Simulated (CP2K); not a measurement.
**WO3 (tungsten trioxide): GFN1-xTB**

What is the energy change on altering one bond length of WO3 (tungsten trioxide) at GFN1-xTB? 

Program for the calculation: CP2K 2026.2.

7 further runs of the same task are left out: 2 that didn't finish, 5 set aside as unsound or not needed.

## Step 1: The system as given

WO3: 4 atoms, total charge 0, spin state singlet. SMILES: `[O]=[W](=[O])=[O]`. The coordinates come from a PBE0-D4/def2-TZVP relaxation.

Bond lengths: O1–W2 1.716 Å, W2–O3 1.716 Å, W2–O4 1.716 Å. Angles: O1–W2–O3 107.5°, O1–W2–O4 107.5°, O3–W2–O4 107.5°.

## Step 2: The energy at GFN1-xTB

qs.inp

```
&FORCE_EVAL
    METHOD QS
    &DFT
        ! Quickstep
        &QS
            METHOD XTB
            EPS_DEFAULT 1.0E-10
            &XTB
                GFN_TYPE TBLITE
                &TBLITE
                    METHOD GFN1
                &END TBLITE
                CHECK_ATOMIC_CHARGES F
            &END XTB
        &END QS
        &POISSON
            PERIODIC NONE
            POISSON_SOLVER ANALYTIC
        &END POISSON
        ! self-consistent field
        &SCF
            SCF_GUESS ATOMIC
            EPS_SCF 1.0E-06
            MAX_SCF 150
            ADDED_MOS 2
            &DIAGONALIZATION
                ALGORITHM STANDARD
            &END DIAGONALIZATION
            &MIXING
                METHOD DIRECT_P_MIXING
                ALPHA 0.4
            &END MIXING
            &SMEAR ON
                METHOD FERMI_DIRAC
                ELECTRONIC_TEMPERATURE [K] 300
            &END SMEAR
        &END SCF
        ! extra output
        &PRINT
            &MOMENTS
                PERIODIC F
                REFERENCE COM
                MAX_MOMENT 1
            &END MOMENTS
            &MO ON
                ENERGIES T
                OCCUPATION_NUMBERS T
                NDIGITS 6
                &EACH
                    QS_SCF 0
                &END EACH
                ADD_LAST NUMERIC
            &END MO
            &HIRSHFELD OFF
            &END HIRSHFELD
        &END PRINT
    &END DFT
    &SUBSYS
        ! box in angstrom
        &CELL
            ABC 9.5 10.2 10.6
            PERIODIC NONE
        &END CELL
        &COORD
            O     -0.237500     0.265200     1.555000
            W     -0.366400    -0.283700    -0.065200
            O      1.071700    -1.143300    -0.433900
            O     -0.412200     1.101500    -1.076300
        &END COORD
        &TOPOLOGY
            &CENTER_COORDINATES
            &END CENTER_COORDINATES
        &END TOPOLOGY
    &END SUBSYS
&END FORCE_EVAL

&GLOBAL
    PROJECT_NAME qs
    RUN_TYPE ENERGY
    PRINT_LEVEL MEDIUM
&END GLOBAL
```

Started as:

```sh
$ OMP_NUM_THREADS=1 cp2k.psmp -i qs.inp -o qs.out
```

The log of the run, shortened:

```text
CP2K| version string:                                       CP2K version 2026.2
[...]
 GLOBAL| Method name                                                        CP2K
[...]
 GLOBAL| Run type                                                         ENERGY
[...]
                             - Atoms:                                          4
[...]
                             - Spherical basis functions:                     21
[...]
 Number of electrons:                                                         24
[...]
  *** SCF run converged in    11 steps ***
[...]
  Fermi energy:                                                -0.29504660597719
[...]
 TB_DIPOLE| Moment [Debye]         -5.46734694      -3.86189072      -0.86397758
 TB_DIPOLE| Derivative [a.u.]       0.00000000       0.00000000       0.00000000
[...]
 ENERGY| Total FORCE_EVAL ( QS ) energy [hartree]            -16.514627744379819
[...]
```

Wall time 0.26 s (1 thread of Arm Neoverse V1, shared host).

## Step 3: The distorted shape

run.inp

```
&GLOBAL
    PROJECT_NAME run
    RUN_TYPE ENERGY
    PRINT_LEVEL MEDIUM
&END

&FORCE_EVAL
    METHOD Quickstep
    &DFT
        CHARGE 0
        MULTIPLICITY 1
        ! Quickstep
        &QS
            METHOD XTB
            EPS_DEFAULT 1.0E-10
            &XTB
                GFN_TYPE TBLITE
                &TBLITE
                    METHOD GFN1
                &END
                CHECK_ATOMIC_CHARGES F
            &END
        &END
        &POISSON
            PERIODIC NONE
            POISSON_SOLVER ANALYTIC
        &END
        &SCF
            SCF_GUESS ATOMIC
            EPS_SCF 1.0E-06
            MAX_SCF 150
            ADDED_MOS 2
            &DIAGONALIZATION
                ALGORITHM STANDARD
            &END
            &MIXING
                METHOD DIRECT_P_MIXING
                ALPHA 0.4
            &END
            &SMEAR ON
                METHOD FERMI_DIRAC
                ELECTRONIC_TEMPERATURE [K] 300
            &END
        &END
        ! extra output
        &PRINT
            &MOMENTS
                PERIODIC F
                REFERENCE COM
                MAX_MOMENT 1
            &END
            &MO ON
                ENERGIES T
                OCCUPATION_NUMBERS T
                NDIGITS 6
                &EACH
                    QS_SCF 0
                &END
                ADD_LAST NUMERIC
            &END
            &HIRSHFELD OFF
            &END
        &END
    &END
    ! atoms, cell and kinds
    &SUBSYS
        &CELL
            ABC [angstrom] 9.9 10.5 10.6
            PERIODIC NONE
        &END
        &COORD
            O     -0.668958     0.523097     1.665617
            W     -0.797858    -0.025803     0.045417
            O      1.071700    -1.143300    -0.433900
            O     -0.843658     1.359397    -0.965683
        &END
        &TOPOLOGY
            &CENTER_COORDINATES
            &END
        &END
    &END
&END
```

Started as:

```sh
$ OMP_NUM_THREADS=1 cp2k.psmp -i run.inp > run.out 2>&1
```

The log of the run, shortened:

```text
CP2K| version string:                                       CP2K version 2026.2
[...]
 GLOBAL| Method name                                                        CP2K
[...]
 GLOBAL| Run type                                                         ENERGY
[...]
                             - Atoms:                                          4
[...]
                             - Spherical basis functions:                     21
[...]
 Number of electrons:                                                         24
[...]
  *** SCF run converged in    22 steps ***
[...]
  Fermi energy:                                                -0.34412952802395
[...]
 TB_DIPOLE| Moment [Debye]         -7.22551664      -2.39018275      -0.27950713
 TB_DIPOLE| Derivative [a.u.]       0.00000000       0.00000000       0.00000000
[...]
 ENERGY| Total FORCE_EVAL ( QS ) energy [hartree]            -16.400422372205888
[...]
```

It took 0.26 s on 1 thread of Arm Neoverse V1, shared host.

## Step 4: Summary of results

Level: GFN1-xTB.

| quantity | value |
| --- | --- |
| first shape: total energy | -16.51463 Eh |
| first shape: dipole moment (from atomic charges alone) | 6.75 D |
| first shape: HOMO energy | -11.48 eV |
| first shape: LUMO energy | -7.13 eV |
| first shape: HOMO–LUMO gap | 4.35 eV |
| distorted shape: total energy | -16.40042 Eh |
| distorted shape: dipole moment (from atomic charges alone) | 7.62 D |
| distorted shape: HOMO energy | -10.53 eV |
| distorted shape: LUMO energy | -8.47 eV |
| distorted shape: HOMO–LUMO gap | 2.06 eV |
| energy change with the W2–O3 bond stretched from 1.716 to 2.230 Å | 3.108 eV |

What this shows: With the W2–O3 bond stretched from 1.716 to 2.230 Å the energy rises by 3.11 eV (300 kJ/mol). The first shape isn't relaxed at this level, so the change isn't measured from a minimum. The dipole (first shape) comes from point charges on the atoms alone, without atomic dipoles, so it is partial. The dipole (distorted shape) comes from point charges on the atoms alone, without atomic dipoles, so it is partial.
